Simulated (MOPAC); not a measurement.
# AlGeH3Cl2 (SMILES [Cl][Al]([Cl])[GeH3]) at PM6-D3H4

What is the vertical ionisation energy of AlGeH3Cl2 at PM6-D3H4? 

The calculation is run with MOPAC 23.2.5.

7 further runs of the same task are left out: 7 set aside as unsound or not needed.

**1. The structure to begin with**

The species is AlGeH3Cl2 (7 atoms), meant as a singlet with charge 0. As SMILES, `[Cl][Al]([Cl])[GeH3]`. The shape was relaxed beforehand at PM6-D3H4.

Bond lengths: Cl1–Al2 2.086 Å, Al2–Cl3 2.085 Å, Al2–Ge4 2.187 Å, Ge4–H5 1.532 Å, Ge4–H6 1.532 Å, Ge4–H7 1.531 Å. Angles: Cl1–Al2–Cl3 112.2°, Cl1–Al2–Ge4 123.7°, Cl3–Al2–Ge4 124.2°, Al2–Ge4–H5 105.8°, Al2–Ge4–H6 105.8°, Al2–Ge4–H7 106.4°, H5–Ge4–H6 111.8°, H5–Ge4–H7 113.1°, H6–Ge4–H7 113.2°.

**2. The harmonic vibrations at PM6-D3H4**

job.mop

```
THERMO(200,600,200) FORCE PM6-D3H4 AUX(PRECISION=9) THREADS=1


Cl -0.423975 1 -2.572845 1 1.289965 1
Al 0.538329 1 -0.847355 1 0.620014 1
Cl 2.544831 1 -0.795549 1 1.186130 1
Ge -0.450574 1 0.719651 1 -0.542319 1
H -0.934244 1 0.041682 1 -1.828287 1
H -1.619936 1 1.203902 1 0.321099 1
H 0.602278 1 1.802474 1 -0.793394 1
```

The run is started by

```bash
$ mopac job.mop
```

job.out:

```text
MOPAC v23.2.5
PM6-D3H4 CALCULATION RESULTS

 *  PM6-D3H4   - CORRECT DISPERSION AND HYDROGEN BOND TERMS USING THE D3H4 METHOD
 *  FORCE      - FORCE CALCULATION SPECIFIED
 *  THREADS=1  - MULTI-THREADING NOT USED
 *  AUX        - OUTPUT AUXILIARY INFORMATION
 *  THERMO     - THERMODYNAMIC QUANTITIES TO BE CALCULATED
THERMO(200,600,200) FORCE PM6-D3H4 AUX(PRECISION=9) THREADS=1

   ATOM   CHEMICAL          X               Y               Z
  NUMBER   SYMBOL      (ANGSTROMS)     (ANGSTROMS)     (ANGSTROMS)

     1      Cl         -0.42397500  *  -2.57284500  *   1.28996500  *
     2      Al          0.53832900  *  -0.84735500  *   0.62001400  *
     3      Cl          2.54483100  *  -0.79554900  *   1.18613000  *
     4      Ge         -0.45057400  *   0.71965100  *  -0.54231900  *
     5       H         -0.93424400  *   0.04168200  *  -1.82828700  *
     6       H         -1.61993600  *   1.20390200  *   0.32109900  *
     7       H          0.60227800  *   1.80247400  *  -0.79339400  *

          CARTESIAN COORDINATES

    NO.       ATOM           X           Y           Z

     1        Cl         -0.4240     -2.5728      1.2900
     2        Al          0.5383     -0.8474      0.6200
     3        Cl          2.5448     -0.7955      1.1861
     4        Ge         -0.4506      0.7197     -0.5423
     5         H         -0.9342      0.0417     -1.8283
     6         H         -1.6199      1.2039      0.3211
     7         H          0.6023      1.8025     -0.7934

           Empirical Formula: H3 Cl2 Al Ge  =     7 atoms

      MOLECULAR POINT GROUP   :   Cs

      RHF CALCULATION, NO. OF DOUBLY OCCUPIED LEVELS = 12

          HEAT OF FORMATION =    -143.654361 KCALS/MOLE

          CARTESIAN COORDINATE DERIVATIVES

   NUMBER  ATOM         X            Y            Z

     1      Cl     -0.014085    -0.023806     0.008987
     2      Al      0.046803    -0.007983    -0.034661
     3      Cl      0.000375     0.021990     0.008945
     4      Ge     -0.053288     0.028196     0.035601
     5       H      0.004884    -0.005638    -0.027482
     6       H     -0.023103    -0.016221    -0.001388
     7       H      0.038414     0.003461     0.009998

 DIPOLE           X         Y         Z       TOTAL
 POINT-CHG.     2.121    -3.203     0.003     3.842
 HYBRID        -0.241     0.319     0.001     0.400
 SUM            1.881    -2.884     0.004     3.443

          GRADIENT NORM =   0.11386

          MOLECULAR WEIGHT =  173.50

          ROTATIONAL CONSTANTS IN CM(-1)

          A =    0.07698397   B =    0.03953412   C =    0.02638575

           PRINCIPAL MOMENTS OF INERTIA IN UNITS OF 10**(-40)*GRAM-CM**2

          A =      363.6179   B =      708.0657   C =     1060.9041

          ORIENTATION OF MOLECULE IN FORCE CALCULATION

    NO.       ATOM         X         Y         Z

     1         Cl      -2.3533    0.4048   -0.0006
     2         Al      -0.2671    0.4048   -0.0006
     3         Cl       0.5195    2.3362   -0.0006
     4         Ge       0.9461   -1.4153    0.0008
     5          H       0.5752   -2.1618    1.2863
     6          H       0.5300   -2.1946   -1.2510
     7          H       2.4080   -0.9614   -0.0299

    FIRST DERIVATIVES WILL BE USED IN THE CALCULATION OF SECOND DERIVATIVES

          ESTIMATED TIME TO COMPLETE CALCULATION =        0.49 SECONDS

    FOR POINT-GROUP Cs   THERE ARE   2 UNIQUE SYMMETRY FUNCTIONS.

 STEP:   1 TIME =     0.01 SECS, INTEGRAL =      0.01 TIME LEFT: 172799.98
 STEP:   2 TIME =     0.01 SECS, INTEGRAL =      0.02 TIME LEFT: 172799.97
 STEP:   3 TIME =     0.01 SECS, INTEGRAL =      0.03 TIME LEFT: 172799.96
 STEP:   4 TIME =     0.01 SECS, INTEGRAL =      0.04 TIME LEFT: 172799.95
 STEP:   5 TIME =     0.01 SECS, INTEGRAL =      0.05 TIME LEFT: 172799.94
 STEP:   6 TIME =     0.01 SECS, INTEGRAL =      0.05 TIME LEFT: 172799.93
 STEP:   7 TIME =     0.01 SECS, INTEGRAL =      0.06 TIME LEFT: 172799.93
 STEP:   8 TIME =     0.01 SECS, INTEGRAL =      0.07 TIME LEFT: 172799.91
 STEP:   9 TIME =     0.01 SECS, INTEGRAL =      0.08 TIME LEFT: 172799.91
 STEP:  10 TIME =     0.01 SECS, INTEGRAL =      0.09 TIME LEFT: 172799.89
 STEP:  11 TIME =     0.01 SECS, INTEGRAL =      0.10 TIME LEFT: 172799.89
 STEP:  12 TIME =     0.01 SECS, INTEGRAL =      0.11 TIME LEFT: 172799.88
 STEP:  13 TIME =     0.01 SECS, INTEGRAL =      0.12 TIME LEFT: 172799.87
 STEP:  14 TIME =     0.01 SECS, INTEGRAL =      0.13 TIME LEFT: 172799.86
 STEP:  15 TIME =     0.01 SECS, INTEGRAL =      0.14 TIME LEFT: 172799.85
 STEP:  16                       INTEGRAL =      0.14 TIME LEFT: 172799.85
 STEP:  17                       INTEGRAL =      0.14 TIME LEFT: 172799.85
 STEP:  18                       INTEGRAL =      0.14 TIME LEFT: 172799.85
 STEP:  19 TIME =     0.01 SECS, INTEGRAL =      0.15 TIME LEFT: 172799.84
 STEP:  20 TIME =     0.01 SECS, INTEGRAL =      0.16 TIME LEFT: 172799.83
 STEP:  21 TIME =     0.01 SECS, INTEGRAL =      0.16 TIME LEFT: 172799.82

(To convert to Hartree/Bohr^2, multiply by (10^(-21) x N x a0^2)/(4.184 x 627.51) =  0.0642)

           FORCE MATRIX IN MILLIDYNES/ANGSTROM

                 Cl  1      Al  2      Cl  3      Ge  4       H  5       H  6
 ------------------------------------------------------------------------------
    Cl    1   3.975056
    Al    2   3.523897   8.225133
    Cl    3   0.334796   3.535595   3.981801
    Ge    4   0.248485   3.809885   0.245510   7.958826
     H    5   0.021291   0.240474   0.038698   2.685663   3.080574
     H    6   0.020924   0.239567   0.039753   2.685126   0.232596   3.080574
     H    7   0.053883   0.221293   0.019860   2.693688   0.226285   0.225975

                  H  7
 ------------------
     H    7   3.091316

          HEAT OF FORMATION =    -143.654361 KCALS/MOLE

          ZERO POINT ENERGY      18.410 KCAL/MOL

           NORMAL COORDINATE ANALYSIS (Total motion = 1 Angstrom)

   Root No.       1         2         3         4         5         6         7         8

                 1 A'      2 A'      1 A"      2 A"      3 A'      4 A'      3 A"      5 A'

                 110.5     129.7     180.2     192.9     412.7     554.0     576.7     691.8

           1    0.1038    0.0385   -0.0000    0.0000    0.2504    0.0177    0.0000   -0.1042
           2   -0.0692    0.2509   -0.0000   -0.0001    0.0036   -0.0013    0.0001    0.0009
           3    0.0001   -0.0001    0.0084   -0.0633    0.0001   -0.0001   -0.0013   -0.0000
           4    0.1098    0.0371   -0.0000   -0.0001    0.0558   -0.0096    0.0000    0.1952
[... 15 lines of this table left out ...]
          20   -0.2412   -0.0474    0.0001   -0.0000    0.0620    0.4477    0.0001    0.2601
          21    0.0000    0.0000    0.3181   -0.1990   -0.0000   -0.0002    0.2339   -0.0001

   Root No.       9        10        11        12        13        14        15

                 6 A'      7 A'      8 A'      4 A"      5 A"      9 A'     10 A'

                 735.4     781.8     829.1     837.2    2244.4    2252.5    2348.8

           1    0.1325    0.0013   -0.0002   -0.0000   -0.0000   -0.0001    0.0000
           2   -0.0029   -0.0009    0.0002   -0.0000   -0.0000   -0.0000    0.0001
           3    0.0000    0.0001    0.0000   -0.0000   -0.0001    0.0000    0.0002
           4   -0.2519    0.0031   -0.0027   -0.0000   -0.0000   -0.0005   -0.0009
[... 15 lines of this table left out ...]
          20    0.0067    0.2744   -0.1677    0.0002    0.0000    0.1304    0.1072
          21    0.0000   -0.0002   -0.0000    0.4021   -0.0316    0.0000   -0.0002

           MASS-WEIGHTED COORDINATE ANALYSIS (NORMAL COORDINATES)

   Root No.       1         2         3         4         5         6         7         8

                 1 A'      2 A'      1 A"      2 A"      3 A'      4 A'      3 A"      5 A'

                 110.5     129.7     180.2     192.9     412.7     554.0     576.7     691.8

           1    0.4156    0.0984   -0.0000    0.0000    0.5730    0.1721    0.0001   -0.4059
           2   -0.2770    0.6413   -0.0000   -0.0003    0.0083   -0.0128    0.0007    0.0037
           3    0.0004   -0.0002    0.0880   -0.2763    0.0001   -0.0007   -0.0127   -0.0001
           4    0.3835    0.0827   -0.0000   -0.0003    0.1113   -0.0815    0.0000    0.6630
[... 15 lines of this table left out ...]
          20   -0.1629   -0.0205    0.0002   -0.0000    0.0239    0.7358    0.0001    0.1707
          21    0.0000    0.0000    0.5592   -0.1464   -0.0000   -0.0003    0.3963   -0.0001

   Root No.       9        10        11        12        13        14        15

                 6 A'      7 A'      8 A'      4 A"      5 A"      9 A'     10 A'

                 735.4     781.8     829.1     837.2    2244.4    2252.5    2348.8

           1    0.2852    0.0138   -0.0022   -0.0001   -0.0000   -0.0005    0.0001
           2   -0.0062   -0.0090    0.0019   -0.0004   -0.0003   -0.0002    0.0005
           3    0.0001    0.0008    0.0004   -0.0004   -0.0009    0.0002    0.0025
           4   -0.4730    0.0278   -0.0236   -0.0001   -0.0000   -0.0046   -0.0082
[... 15 lines of this table left out ...]
          20    0.0024    0.4776   -0.2789    0.0003    0.0000    0.2153    0.1864
          21    0.0000   -0.0003   -0.0001    0.6930   -0.0462    0.0001   -0.0003

          DESCRIPTION OF VIBRATIONS

 VIBRATION          1    1A'         ATOM PAIR     ENERGY CONTRIBUTION    RADIAL
 FREQUENCY           110.46         Al2 -- Ge4         +38.7% (256.0%)      0.1%
 TRANSITION DIPOLE   0.6703         Al2 -- Cl3         +19.5% (181.5%)      0.2%
 TRAVEL (Ang.)       0.2543         Cl1 -- Al2         +16.4% (166.4%)      0.4%
 REDUCED MASS        9.4387         Ge4 -- H 5          +8.5% (120.0%)     27.9%
 EFFECTIVE MASS    137.1666
 FORCE CONSTANT      0.0679

 VIBRATION          2    2A'         ATOM PAIR     ENERGY CONTRIBUTION    RADIAL
 FREQUENCY           129.69         Cl1 -- Al2         +21.4% (125.6%)      0.0%
 TRANSITION DIPOLE   1.4189         Ge4 -- H 5         +16.6% (110.6%)      4.1%
 TRAVEL (Ang.)       0.2023         Ge4 -- H 6         +16.6% (110.6%)      4.0%
 REDUCED MASS       12.7086         Al2 -- Cl3         +16.3% (109.5%)      0.1%
 EFFECTIVE MASS     67.4733         Ge4 -- H 7         +15.6% (107.3%)     15.8%
 FORCE CONSTANT      0.1259         Al2 -- Ge4         +13.6% (100.2%)     71.3%

 VIBRATION          3    1A"         ATOM PAIR     ENERGY CONTRIBUTION    RADIAL
 FREQUENCY           180.23         Ge4 -- H 6         +33.9% (206.1%)      0.2%
 TRANSITION DIPOLE   0.0171         Ge4 -- H 5         +33.9% (206.1%)      0.0%
 TRAVEL (Ang.)       0.0000         Ge4 -- H 7         +31.7% (199.4%)      0.0%
 REDUCED MASS        0.3335         Al2 -- Cl3          +0.2% ( 17.1%)      0.0%
 EFFECTIVE MASS      1.6461
 FORCE CONSTANT      0.0064

 VIBRATION          4    2A"         ATOM PAIR     ENERGY CONTRIBUTION    RADIAL
 FREQUENCY           192.92         Al2 -- Ge4         +26.1% (104.2%)      0.0%
 TRANSITION DIPOLE   1.1432         Cl1 -- Al2         +25.9% (103.8%)      0.0%
 TRAVEL (Ang.)       0.1459         Al2 -- Cl3         +25.6% (103.2%)      0.0%
 REDUCED MASS       16.4095         Ge4 -- H 5          +8.2% ( 58.5%)     30.3%
 EFFECTIVE MASS     37.4370
 FORCE CONSTANT      0.3598

 VIBRATION          5    3A'         ATOM PAIR     ENERGY CONTRIBUTION    RADIAL
 FREQUENCY           412.72         Al2 -- Ge4         +28.8% ( 70.6%)    100.0%
 TRANSITION DIPOLE   0.6665         Al2 -- Cl3         +17.9% ( 55.7%)     87.5%
 TRAVEL (Ang.)       0.1071         Cl1 -- Al2         +17.8% ( 55.6%)     87.7%
 REDUCED MASS       14.2422         Ge4 -- H 6         +11.8% ( 45.3%)      6.8%
 EFFECTIVE MASS     46.5404         Ge4 -- H 5         +11.8% ( 45.3%)      6.8%
 FORCE CONSTANT      1.4294         Ge4 -- H 7         +11.7% ( 45.1%)      7.6%

 VIBRATION          6    4A'         ATOM PAIR     ENERGY CONTRIBUTION    RADIAL
 FREQUENCY           554.04         Ge4 -- H 7         +56.7% ( 91.2%)      5.6%
 TRANSITION DIPOLE   0.1555         Ge4 -- H 6         +17.9% ( 51.3%)      5.6%
 TRAVEL (Ang.)       0.4508         Ge4 -- H 5         +17.9% ( 51.3%)      4.3%
 REDUCED MASS        0.5988         Cl1 -- Al2          +3.1% ( 21.2%)     97.6%
 EFFECTIVE MASS      4.8388
 FORCE CONSTANT      0.1083

 VIBRATION          7    3A"         ATOM PAIR     ENERGY CONTRIBUTION    RADIAL
 FREQUENCY           576.71         Ge4 -- H 5         +40.6% ( 75.0%)      7.7%
 TRANSITION DIPOLE   0.6072         Ge4 -- H 6         +40.6% ( 75.0%)      6.8%
 TRAVEL (Ang.)       0.4784         Ge4 -- H 7         +16.3% ( 47.6%)      0.0%
 REDUCED MASS        0.5109         Al2 -- Ge4          +1.6% ( 15.0%)      0.0%
 EFFECTIVE MASS      2.9965
 FORCE CONSTANT      0.1001

 VIBRATION          8    5A'         ATOM PAIR     ENERGY CONTRIBUTION    RADIAL
 FREQUENCY           691.83         Cl1 -- Al2         +37.7% ( 82.2%)     86.2%
 TRANSITION DIPOLE   5.6881         Al2 -- Cl3         +37.2% ( 81.7%)     84.5%
 TRAVEL (Ang.)       0.0886         Al2 -- Ge4         +22.4% ( 63.3%)      0.0%
 REDUCED MASS       12.4061         Ge4 -- H 7          +1.6% ( 17.0%)      5.6%
 EFFECTIVE MASS     28.0900
 FORCE CONSTANT      3.4985

 VIBRATION          9    6A'         ATOM PAIR     ENERGY CONTRIBUTION    RADIAL
 FREQUENCY           735.41         Al2 -- Ge4         +33.0% ( 85.2%)    100.0%
 TRANSITION DIPOLE   6.9059         Al2 -- Cl3         +32.2% ( 84.2%)     54.5%
 TRAVEL (Ang.)       0.0760         Cl1 -- Al2         +31.8% ( 83.6%)     52.2%
 REDUCED MASS       15.8842         Ge4 -- H 6          +1.0% ( 14.9%)      6.3%
 EFFECTIVE MASS     31.5384
 FORCE CONSTANT      5.0615

 VIBRATION         10    7A'         ATOM PAIR     ENERGY CONTRIBUTION    RADIAL
 FREQUENCY           781.81         Ge4 -- H 6         +37.5% ( 54.8%)      0.1%
 TRANSITION DIPOLE   0.4280         Ge4 -- H 5         +37.5% ( 54.8%)      0.1%
 TRAVEL (Ang.)       0.4968         Ge4 -- H 7         +23.3% ( 43.2%)      1.4%
 REDUCED MASS        0.3495         Al2 -- Cl3          +0.7% (  7.3%)     62.4%
 EFFECTIVE MASS      1.4262
 FORCE CONSTANT      0.1259

 VIBRATION         11    8A'         ATOM PAIR     ENERGY CONTRIBUTION    RADIAL
 FREQUENCY           829.15         Ge4 -- H 6         +44.8% ( 53.7%)      1.1%
 TRANSITION DIPOLE   0.3029         Ge4 -- H 5         +44.8% ( 53.7%)      0.4%
 TRAVEL (Ang.)       0.4394         Ge4 -- H 7          +9.5% ( 24.7%)     14.6%
 REDUCED MASS        0.4212         Al2 -- Ge4          +0.4% (  5.1%)     21.7%
 EFFECTIVE MASS      1.2671
 FORCE CONSTANT      0.1706

 VIBRATION         12    4A"         ATOM PAIR     ENERGY CONTRIBUTION    RADIAL
 FREQUENCY           837.24         Ge4 -- H 7         +44.6% ( 53.7%)      0.0%
 TRANSITION DIPOLE   0.3357         Ge4 -- H 5         +27.6% ( 42.2%)      2.8%
 TRAVEL (Ang.)       0.4683         Ge4 -- H 6         +27.6% ( 42.2%)      1.8%
 REDUCED MASS        0.3672         Al2 -- Ge4          +0.1% (  3.0%)      0.0%
 EFFECTIVE MASS      1.1716
 FORCE CONSTANT      0.1516

 VIBRATION         13    5A"         ATOM PAIR     ENERGY CONTRIBUTION    RADIAL
 FREQUENCY          2244.43         Ge4 -- H 6         +50.0% ( 71.8%)     99.4%
 TRANSITION DIPOLE   0.8464         Ge4 -- H 5         +50.0% ( 71.8%)     99.9%
 TRAVEL (Ang.)       0.2443
 REDUCED MASS        0.5033
 EFFECTIVE MASS      1.2558
 FORCE CONSTANT      1.4939

 VIBRATION         14    9A'         ATOM PAIR     ENERGY CONTRIBUTION    RADIAL
 FREQUENCY          2252.45         Ge4 -- H 7         +64.4% ( 81.4%)     99.9%
 TRANSITION DIPOLE   0.7719         Ge4 -- H 6         +17.8% ( 42.8%)     98.7%
 TRAVEL (Ang.)       0.2493         Ge4 -- H 5         +17.8% ( 42.8%)     97.6%
 REDUCED MASS        0.4817
 EFFECTIVE MASS      1.2594
 FORCE CONSTANT      1.4399

 VIBRATION         15   10A'         ATOM PAIR     ENERGY CONTRIBUTION    RADIAL
 FREQUENCY          2348.82         Ge4 -- H 7         +35.8% ( 57.8%)     99.7%
 TRANSITION DIPOLE   0.4638         Ge4 -- H 5         +32.1% ( 54.7%)     99.6%
 TRAVEL (Ang.)       0.2925         Ge4 -- H 6         +32.1% ( 54.7%)     99.5%
 REDUCED MASS        0.3356
 EFFECTIVE MASS      1.0411
 FORCE CONSTANT      1.0908

      SYMMETRY NUMBER FOR POINT-GROUP Cs  =  1

          SYSTEM IS A GROUND STATE

          MOLECULE IS NOT LINEAR

          THERE ARE 15 GENUINE VIBRATIONS IN THIS SYSTEM
          THIS THERMODYNAMICS CALCULATION IS LIMITED TO
          MOLECULES WHICH HAVE NO INTERNAL ROTATIONS

                    CALCULATED THERMODYNAMIC PROPERTIES
                                          *
   TEMP. (K)   PARTITION FUNCTION   H.O.F.    ENTHALPY  HEAT CAPACITY ENTROPY
                                   KCAL/MOL   CAL/MOLE    CAL/K/MOL  CAL/K/MOL

 298.00  VIB.     0.2216D+02                  2290.8323    14.7268    13.8445
         ROT.     0.5896D+06                   888.2803     2.9808    29.3851
         INT.     0.1307D+08                  3179.1126    17.7076    43.2296
         TRA.     0.2209D+28                  1480.4672     4.9680    41.3582
         TOT.                     -143.654    4659.5798    22.6756    84.5878

[... 15 lines of this table left out ...]
         TRA.     0.6312D+28                  2980.8064     4.9680    44.8351
         TOT.                     -135.639   12674.4870    29.3186   102.8934

   *: NOTE: HEATS OF FORMATION ARE RELATIVE TO THE
            ELEMENTS IN THEIR STANDARD STATE AT 298K
              (=  Standard Enthalpy of Formation).

            Hvib:  Zero-point energy is not included.
                   frequencies of less than zero cm-1 are not included.
            Hrot = (3/2)RT
            Htra = (3/2)RT + pV = (5/2)RT

            Heat capacity is Cp, not Cv

           FORCE CONSTANT IN CARTESIAN COORDINATES (Millidynes/A)

    ATOM   CHEMICAL       X               Y               Z
   NUMBER   SYMBOL  FORCE CONSTANT  FORCE CONSTANT  FORCE CONSTANT

      1      Cl        3.971855        0.157786        0.054212
      2      Al        5.384024        6.073759        0.725796
      3      Cl        0.675817        3.459735        0.053891
      4      Ge        4.644054        4.926495        4.138792
      5       H        0.437319        0.982942        2.167220
      6       H        0.436744        0.984721        2.166017
      7       H        2.837031        0.475239        0.243936

 *                    *
 * JOB ENDED NORMALLY *
 *                    *

 TOTAL JOB TIME:             0.18 SECONDS

 == MOPAC DONE ==
```

It took 0.2 s on 1 thread of Arm Neoverse V1, shared host.

(Part 1 of 2 ends here.)
